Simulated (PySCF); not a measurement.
# C2H10AlNO: core binding energies at several levels of theory, part 3 of 4

PySCF 2.14.0. Atoms count from 0. The steps go on from the part before.

### 8 Core holes by ΔSCF: SCAN, X2C

Job settings and geometry (Å):

```
{"job": {"kind": "xps", "basis": "pcX-1"}, "charge": 0, "multiplicity": 1}
C      2.288519    -0.312315    -0.711119
C      1.404030    -0.580656     0.494606
O      0.057523    -0.389218     0.230058
Al    -0.949917     0.988160    -0.120970
N     -2.657573    -0.077502     0.252231
H      2.193573     0.734454    -1.044276
H      3.349339    -0.499906    -0.480060
H      1.996865    -0.958023    -1.554017
H      1.743649     0.056169     1.339403
H      1.561686    -1.626224     0.825927
H     -1.014529     2.136407     1.000902
H     -1.164916     1.398490    -1.657026
H     -2.842950    -0.732438    -0.508710
H     -2.475999    -0.634090     1.089647
H     -3.501191     0.474916     0.407003
```

Level: delta-SCF UKS SCAN, pcX-1 on the ionised atom, pcseg-1 elsewhere, spin-free X2C.

Output:

```text
ground state, core basis on atom 0 (C), 134 functions
  cycle   1  E = -454.90394021  |g| = 7.93e-01
  cycle   2  E = -454.42653295  |g| = 1.69e+00
  cycle   3  E = -455.03010753  |g| = 2.22e-01
  cycle   4  E = -455.03976936  |g| = 9.10e-02
  cycle   5  E = -455.04159410  |g| = 1.58e-02
  cycle   6  E = -455.04166791  |g| = 4.80e-03
  cycle   7  E = -455.04167201  |g| = 1.48e-03
  cycle   8  E = -455.04167329  |g| = 2.80e-04
  E(ground) = -455.08409754 Eh
hole in C 1s of atom 0
  cycle   1  E = -443.82743395  |g| = 1.50e+00
  cycle   2  E = -443.23344881  |g| = 1.75e+00
  cycle   3  E = -444.32387463  |g| = 3.80e-01
  cycle   4  E = -444.34816216  |g| = 2.88e-01
  cycle   5  E = -444.37937963  |g| = 4.33e-02
  cycle   6  E = -444.38009443  |g| = 8.33e-03
  cycle   7  E = -444.38012604  |g| = 4.29e-03
  cycle   8  E = -444.38013747  |g| = 1.34e-03
  cycle   9  E = -444.38013863  |g| = 7.77e-04
  cycle  10  E = -444.38013975  |g| = 3.63e-04
  E(ion) = -444.42248143 Eh   <S^2> = 0.7676   hole on atom = 1.000   binding energy = 290.117 eV
ground state, core basis on atom 1 (C), 134 functions
  cycle   1  E = -455.04140472  |g| = 4.46e-02
  cycle   2  E = -455.04110754  |g| = 5.53e-02
  cycle   3  E = -455.04184015  |g| = 2.48e-03
  cycle   4  E = -455.04184281  |g| = 1.58e-03
  cycle   5  E = -455.04184226  |g| = 4.11e-04
  E(ground) = -455.08349643 Eh
hole in C 1s of atom 1
  cycle   1  E = -443.77559179  |g| = 1.50e+00
  cycle   2  E = -441.01062113  |g| = 2.45e+00
  cycle   3  E = -443.93897443  |g| = 9.15e-01
  cycle   4  E = -444.24430860  |g| = 4.72e-01
  cycle   5  E = -444.32427035  |g| = 1.11e-01
  cycle   6  E = -444.32874805  |g| = 1.95e-02
  cycle   7  E = -444.32894213  |g| = 6.30e-03
  cycle   8  E = -444.32896627  |g| = 3.15e-03
  cycle   9  E = -444.32897273  |g| = 1.17e-03
  cycle  10  E = -444.32897548  |g| = 5.93e-04
  cycle  11  E = -444.32897510  |g| = 3.05e-04
  E(ion) = -444.37045848 Eh   <S^2> = 0.7711   hole on atom = 1.000   binding energy = 291.517 eV
ground state, core basis on atom 2 (O), 134 functions
  cycle   1  E = -455.04414423  |g| = 4.07e-02
  cycle   2  E = -455.04382990  |g| = 5.09e-02
  cycle   3  E = -455.04445047  |g| = 9.07e-03
  cycle   4  E = -455.04445556  |g| = 7.08e-03
  cycle   5  E = -455.04446537  |g| = 3.61e-04
  E(ground) = -455.08360415 Eh
hole in O 1s of atom 2
  cycle   1  E = -434.50891989  |g| = 2.22e+00
  cycle   2  E = -434.05389603  |g| = 2.18e+00
  cycle   3  E = -435.27878536  |g| = 4.02e-01
  cycle   4  E = -435.32395471  |g| = 1.03e-01
  cycle   5  E = -435.32859468  |g| = 3.77e-02
  cycle   6  E = -435.32928519  |g| = 6.82e-03
  cycle   7  E = -435.32930416  |g| = 2.12e-03
  cycle   8  E = -435.32930624  |g| = 1.01e-03
  cycle   9  E = -435.32930718  |g| = 2.94e-04
  E(ion) = -435.37030038 Eh   <S^2> = 0.7608   hole on atom = 1.000   binding energy = 536.426 eV
ground state, core basis on atom 3 (Al), 146 functions
  cycle   1  E = -455.11896457  |g| = 1.56e-01
  cycle   2  E = -455.11879010  |g| = 5.90e-02
  cycle   3  E = -455.11848910  |g| = 6.33e-02
  cycle   4  E = -455.11921018  |g| = 1.30e-02
  cycle   5  E = -455.11923558  |g| = 5.63e-04
  cycle   6  E = -455.11923396  |g| = 1.81e-04
  E(ground) = -455.12503610 Eh
hole in Al 1s of atom 3
  cycle   1  E = -396.57346922  |g| = 3.97e+00
  cycle   2  E = -396.98354497  |g| = 1.87e+00
  cycle   3  E = -397.42763818  |g| = 5.43e-01
  cycle   4  E = -397.49303051  |g| = 4.33e-01
  cycle   5  E = -397.56411030  |g| = 1.08e-01
  cycle   6  E = -397.56958600  |g| = 2.41e-02
  cycle   7  E = -397.56977921  |g| = 1.14e-02
  cycle   8  E = -397.56984348  |g| = 1.86e-03
  cycle   9  E = -397.56984508  |g| = 1.01e-03
  cycle  10  E = -397.56984612  |g| = 1.20e-04
  E(ion) = -397.57950578 Eh   <S^2> = 0.7518   hole on atom = 1.000   binding energy = 1565.894 eV
hole in Al 2p of atom 3
  cycle   1  E = -451.91062812  |g| = 1.07e+00
  cycle   2  E = -451.96893448  |g| = 8.26e-01
  cycle   3  E = -452.15978815  |g| = 2.28e-01
  cycle   4  E = -452.17698667  |g| = 1.31e-01
  cycle   5  E = -452.18301859  |g| = 3.66e-02
  cycle   6  E = -452.18363307  |g| = 1.10e-02
  cycle   7  E = -452.18368379  |g| = 3.33e-03
  cycle   8  E = -452.18368911  |g| = 7.44e-04
  cycle   9  E = -452.18368991  |g| = 3.16e-04
  E(ion) = -452.19691212 Eh   <S^2> = 0.7514   hole on atom = 1.003   binding energy = 79.678 eV
  2p3/2 = 79.340 eV   2p1/2 = 79.823 eV
ground state, core basis on atom 4 (N), 134 functions
  cycle   1  E = -455.04220683  |g| = 3.60e-02
  cycle   2  E = -455.04203812  |g| = 4.42e-02
  cycle   3  E = -455.04242067  |g| = 5.83e-03
  cycle   4  E = -455.04242559  |g| = 2.03e-03
  cycle   5  E = -455.04242672  |g| = 8.79e-04
  cycle   6  E = -455.04242485  |g| = 1.31e-04
  E(ground) = -455.08322120 Eh
hole in N 1s of atom 4
  cycle   1  E = -439.38968335  |g| = 1.84e+00
  cycle   2  E = -432.58579850  |g| = 3.30e+00
  cycle   3  E = -439.64549803  |g| = 8.97e-01
  cycle   4  E = -439.89549856  |g| = 6.27e-01
  cycle   5  E = -440.04175189  |g| = 1.98e-01
  cycle   6  E = -440.05576824  |g| = 7.40e-02
  cycle   7  E = -440.05832092  |g| = 1.06e-02
  cycle   8  E = -440.05838292  |g| = 2.74e-03
  cycle   9  E = -440.05838620  |g| = 1.03e-03
  cycle  10  E = -440.05838717  |g| = 3.69e-04
  E(ion) = -440.09916459 Eh   <S^2> = 0.7640   hole on atom = 1.000   binding energy = 407.737 eV
```

It took 30 s on 1 thread of Arm Neoverse V2, shared host; peak memory 0.52 GiB.

Binding energies by hole, beside the orbital energy of the ground state; the difference holds orbital relaxation and, for a density functional, its self-interaction error:

```csv
hole,stands for,environment,ΔSCF (eV; 2p as the shell's mean),−ε (eV),⟨S²⟩
C1s on C0,C0,methyl carbon,290.12,272.8,0.768
C1s on C1,C1,sp3 CH2 bonded to O,291.52,274.2,0.771
O1s on O2,O2,"oxygen bonded to C, Al",536.43,514.8,0.761
Al1s on Al3,Al3,"aluminium bonded to N, O, 2 H",1565.89,1517.0,0.752
Al2p on Al3,Al3,"aluminium bonded to N, O, 2 H",79.50,69.6,0.751
N1s on N4,N4,donor nitrogen of a Lewis adduct,407.74,387.8,0.764
```

With the spin-orbit splitting: Al3 2p3/2 79.34, 2p1/2 79.82 eV. The table gives each 2p level as the mean over the whole 2p shell (two parts 2p3/2, one part 2p1/2), which differs a little from the single hole in the log.

### 9 X-ray photoelectron lines: SCAN, X2C

The job, as its differences from that of step 8:

```diff
@@ -1,2 +1,2 @@
-{"job": {"kind": "xps", "basis": "pcX-1"}, "charge": 0, "multiplicity": 1}
+{"job": {"kind": "xps", "basis": "def2-TZVP"}, "charge": 0, "multiplicity": 1}
 C      2.288519    -0.312315    -0.711119
```

Method: delta-SCF UKS SCAN, def2-TZVP on the ionised atom, pcseg-1 elsewhere, spin-free X2C.

Output:

```text
ground state, core basis on atom 0 (C), 141 functions
  cycle   1  E = -454.91943734  |g| = 7.98e-01
  cycle   2  E = -454.43170583  |g| = 1.70e+00
  cycle   3  E = -455.04757364  |g| = 2.28e-01
  cycle   4  E = -455.05781575  |g| = 9.16e-02
  cycle   5  E = -455.05968507  |g| = 1.61e-02
  cycle   6  E = -455.05976299  |g| = 4.63e-03
  cycle   7  E = -455.05976438  |g| = 1.53e-03
  cycle   8  E = -455.05976688  |g| = 2.82e-04
  E(ground) = -455.10266978 Eh
hole in C 1s of atom 0
  cycle   1  E = -443.84416191  |g| = 1.46e+00
  cycle   2  E = -443.26642701  |g| = 1.63e+00
  cycle   3  E = -444.30977050  |g| = 4.22e-01
  cycle   4  E = -444.35078102  |g| = 2.94e-01
  cycle   5  E = -444.38366275  |g| = 3.64e-02
  cycle   6  E = -444.38419895  |g| = 9.10e-03
  cycle   7  E = -444.38423927  |g| = 4.02e-03
  cycle   8  E = -444.38424968  |g| = 1.50e-03
  cycle   9  E = -444.38425248  |g| = 7.32e-04
  cycle  10  E = -444.38425342  |g| = 4.26e-04
  E(ion) = -444.42664280 Eh   <S^2> = 0.7665   hole on atom = 1.000   binding energy = 290.509 eV
ground state, core basis on atom 1 (C), 141 functions
  cycle   1  E = -455.06225669  |g| = 2.18e-02
  cycle   2  E = -455.06218554  |g| = 2.68e-02
  cycle   3  E = -455.06235860  |g| = 5.14e-03
  cycle   4  E = -455.06236129  |g| = 3.04e-03
  cycle   5  E = -455.06236250  |g| = 3.09e-04
  E(ground) = -455.10453502 Eh
hole in C 1s of atom 1
  cycle   1  E = -443.79585529  |g| = 1.47e+00
  cycle   2  E = -441.05507478  |g| = 2.31e+00
  cycle   3  E = -443.89340754  |g| = 9.68e-01
  cycle   4  E = -444.24249791  |g| = 4.87e-01
  cycle   5  E = -444.33143733  |g| = 1.11e-01
  cycle   6  E = -444.33611451  |g| = 2.36e-02
  cycle   7  E = -444.33640340  |g| = 6.96e-03
  cycle   8  E = -444.33643012  |g| = 3.59e-03
  cycle   9  E = -444.33643808  |g| = 1.32e-03
  cycle  10  E = -444.33644014  |g| = 7.53e-04
  cycle  11  E = -444.33644057  |g| = 3.27e-04
  E(ion) = -444.37803031 Eh   <S^2> = 0.7701   hole on atom = 1.000   binding energy = 291.883 eV
ground state, core basis on atom 2 (O), 141 functions
  cycle   1  E = -455.08765516  |g| = 5.11e-02
  cycle   2  E = -455.08644160  |g| = 9.53e-02
  cycle   3  E = -455.08808777  |g| = 7.99e-03
  cycle   4  E = -455.08809584  |g| = 2.35e-03
  cycle   5  E = -455.08809722  |g| = 5.98e-04
  cycle   6  E = -455.08809894  |g| = 6.75e-05
  E(ground) = -455.12802332 Eh
hole in O 1s of atom 2
  cycle   1  E = -434.54339431  |g| = 2.14e+00
  cycle   2  E = -434.11362856  |g| = 1.97e+00
  cycle   3  E = -435.27458566  |g| = 4.66e-01
  cycle   4  E = -435.34446956  |g| = 1.04e-01
  cycle   5  E = -435.34906151  |g| = 4.16e-02
  cycle   6  E = -435.34990753  |g| = 4.98e-03
  cycle   7  E = -435.34991825  |g| = 2.35e-03
  cycle   8  E = -435.34991966  |g| = 1.06e-03
  cycle   9  E = -435.34991967  |g| = 2.79e-04
  E(ion) = -435.39118035 Eh   <S^2> = 0.7609   hole on atom = 1.000   binding energy = 537.067 eV
ground state, core basis on atom 3 (Al), 143 functions
  cycle   1  E = -455.08420509  |g| = 7.97e-02
  cycle   2  E = -455.08169385  |g| = 1.39e-01
  cycle   3  E = -455.08523293  |g| = 1.49e-02
  cycle   4  E = -455.08527154  |g| = 1.09e-03
  cycle   5  E = -455.08527133  |g| = 8.04e-04
  cycle   6  E = -455.08527199  |g| = 1.68e-04
  E(ground) = -455.09225642 Eh
hole in Al 1s of atom 3
  cycle   1  E = -396.52745637  |g| = 2.90e+00
  cycle   2  E = -396.91793003  |g| = 1.56e+00
  cycle   3  E = -397.32805672  |g| = 4.64e-01
  cycle   4  E = -397.40941940  |g| = 2.67e-01
  cycle   5  E = -397.43433648  |g| = 8.28e-02
  cycle   6  E = -397.43762722  |g| = 1.76e-02
  cycle   7  E = -397.43776435  |g| = 4.48e-03
  cycle   8  E = -397.43777254  |g| = 1.33e-03
  cycle   9  E = -397.43777458  |g| = 4.99e-04
  E(ion) = -397.44840859 Eh   <S^2> = 0.7516   hole on atom = 1.000   binding energy = 1568.569 eV
hole in Al 2p of atom 3
  cycle   1  E = -451.87727650  |g| = 1.05e+00
  cycle   2  E = -451.94013069  |g| = 7.65e-01
  cycle   3  E = -452.11780366  |g| = 2.44e-01
  cycle   4  E = -452.14091173  |g| = 1.11e-01
  cycle   5  E = -452.14544680  |g| = 2.88e-02
  cycle   6  E = -452.14581107  |g| = 9.76e-03
  cycle   7  E = -452.14585398  |g| = 2.35e-03
  cycle   8  E = -452.14585612  |g| = 7.77e-04
  cycle   9  E = -452.14585694  |g| = 3.58e-04
  E(ion) = -452.16057504 Eh   <S^2> = 0.7515   hole on atom = 1.004   binding energy = 79.775 eV
  2p3/2 = 79.445 eV   2p1/2 = 79.920 eV
ground state, core basis on atom 4 (N), 141 functions
  cycle   1  E = -455.07088809  |g| = 1.93e-02
  cycle   2  E = -455.07080499  |g| = 2.74e-02
  cycle   3  E = -455.07094467  |g| = 5.84e-03
  cycle   4  E = -455.07095437  |g| = 8.19e-04
  cycle   5  E = -455.07095295  |g| = 3.75e-04
  E(ground) = -455.11220420 Eh
hole in N 1s of atom 4
  cycle   1  E = -439.41771101  |g| = 1.79e+00
  cycle   2  E = -432.15027838  |g| = 3.22e+00
  cycle   3  E = -439.65176814  |g| = 8.94e-01
  cycle   4  E = -439.91064927  |g| = 6.19e-01
  cycle   5  E = -440.05439832  |g| = 1.97e-01
  cycle   6  E = -440.06851383  |g| = 7.32e-02
  cycle   7  E = -440.07099796  |g| = 1.04e-02
  cycle   8  E = -440.07105876  |g| = 2.86e-03
  cycle   9  E = -440.07106318  |g| = 9.89e-04
  cycle  10  E = -440.07106422  |g| = 3.79e-04
  E(ion) = -440.11176619 Eh   <S^2> = 0.7632   hole on atom = 1.000   binding energy = 408.183 eV
```

Wall time 35 s (1 thread of Arm Neoverse V2, shared host); peak memory 0.52 GiB.

Binding energies by hole, beside the orbital energy of the ground state; the difference holds orbital relaxation and, for a density functional, its self-interaction error:

| hole | stands for | environment | ΔSCF (eV; 2p as the shell's mean) | −ε (eV) | ⟨S²⟩ |
| --- | --- | --- | --- | --- | --- |
| C1s on C0 | C0 | methyl carbon | 290.51 | 272.8 | 0.767 |
| C1s on C1 | C1 | sp3 CH2 bonded to O | 291.88 | 274.2 | 0.770 |
| O1s on O2 | O2 | oxygen bonded to C, Al | 537.07 | 515.0 | 0.761 |
| Al1s on Al3 | Al3 | aluminium bonded to N, O, 2 H | 1568.57 | 1517.7 | 0.752 |
| Al2p on Al3 | Al3 | aluminium bonded to N, O, 2 H | 79.60 | 69.6 | 0.752 |
| N1s on N4 | N4 | donor nitrogen of a Lewis adduct | 408.18 | 387.8 | 0.763 |

With the spin-orbit splitting: Al3 2p3/2 79.44, 2p1/2 79.92 eV. The table gives each 2p level as the mean over the whole 2p shell (two parts 2p3/2, one part 2p1/2), which differs a little from the single hole in the log.

[end of part 3 of 4]
